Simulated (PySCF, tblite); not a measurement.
**C4H11B2N2 radical: geometry, infrared bands and EPR parameters**

Aim: predict the infrared bands and EPR parameters of C4H11B2N2 radical (`BNBN1[CH]CCC1`).

The runs use tblite 0.8.0 and PySCF 2.14.0, with density-fitted response routines of our own; the level of theory stands in each step. All values are computed, except where a source is named. Atoms count from 0, in the outputs and in this text.

## (1) The molecule as given

19 atoms, charge 0, multiplicity 2; geometry from: force field or distance geometry start.

Bonds of the start (Å): B0–N1 1.51, N1–B2 1.52, B2–N3 1.52, N3–C4 1.45, C4–C5 1.53, C5–C6 1.52, C6–C7 1.52, C7–N3 1.44, B0–H8 1.19, B0–H9 1.17, N1–H10 1.05, B2–H11 1.17, C4–H12 1.12, C5–H13 1.12, C5–H14 1.09, C6–H15 1.10, C6–H16 1.12, C7–H17 1.12, C7–H18 1.12.

## (2) Geometry optimisation with GFN2-xTB

The job: settings as JSON, then the geometry in Å.

```
{"job": {"kind": "relax", "xc": "GFN2-xTB", "basis": "xTB"}, "charge": 0, "multiplicity": 2}
B      3.439700     0.394500    -0.440700
N      2.424800    -0.712800    -0.588700
B      1.244800    -0.520700     0.350900
N     -0.026700     0.049400    -0.264500
C     -0.857200    -0.959400    -0.895700
C     -2.136200    -0.150500    -1.122900
C     -2.279600     0.483200     0.252600
C     -0.847300     0.769900     0.677100
H      3.423500     1.229500    -1.287900
H      4.332100     0.364600     0.311200
H      2.824100    -1.670400    -0.443600
H      1.393700    -0.765300     1.482900
H     -1.102300    -1.794600    -0.191000
H     -1.904000     0.627100    -1.896000
H     -2.995000    -0.772900    -1.388100
H     -2.886300     1.398200     0.258600
H     -2.769300    -0.282700     0.911700
H     -0.662600     0.466500     1.735500
H     -0.625700     1.855900     0.546200
```

Launch:

```sh
$ OMP_NUM_THREADS=1 python probes_run.py task.json out
```

One launch serves the whole session: the jobs run in the order shown.

**Question.** This job is followed by: GFN2-xTB harmonic vibrations, gas phase; UKS B3LYP, pcH-1 on B C H N, non-relativistic, mean-field spin-orbit, GIAO. Predict these results of the whole session: strongest single infrared mode (GFN2-xTB); zero-point energy (GFN2-xTB); g(iso) (B3LYP); ⟨S²⟩; largest a(iso) (averaged by class); surface potential, least and greatest.

The runs gave:

| quantity | value |
| --- | --- |
| strongest single infrared mode (GFN2-xTB) | 1383 cm⁻¹, 248 km/mol |
| zero-point energy (GFN2-xTB) | 97.1 kcal/mol |
| g(iso) (B3LYP) | 2.00254 |
| ⟨S²⟩ | 0.756 (exact 0.75) |
| largest a(iso) (averaged by class) | 1H on H13, H14, 78.2 MHz |
| surface potential, least and greatest | -0.61 V and 1.32 V |

Over 113 steps the energy fell by 3.293 eV; of the close pairs, B0–N1 changed most, 1.509 to 1.397 Å. All 51 modes are real, so the xTB geometry is a minimum. The strongest single mode, at 1383 cm⁻¹, moves mainly N1 and B0. Unscaled tight-binding wavenumbers are off by several per cent, some by more. Its intensities can rank the bands wrongly. C4 carries the largest spin population, 0.80 e. The isotropic g lies 0.2 ppt above the free-electron value.

Wall-clock times with 19 atoms in the input: PySCF, 83 s, on one thread of Arm Neoverse V2. The hosts were shared, so the times are rough.
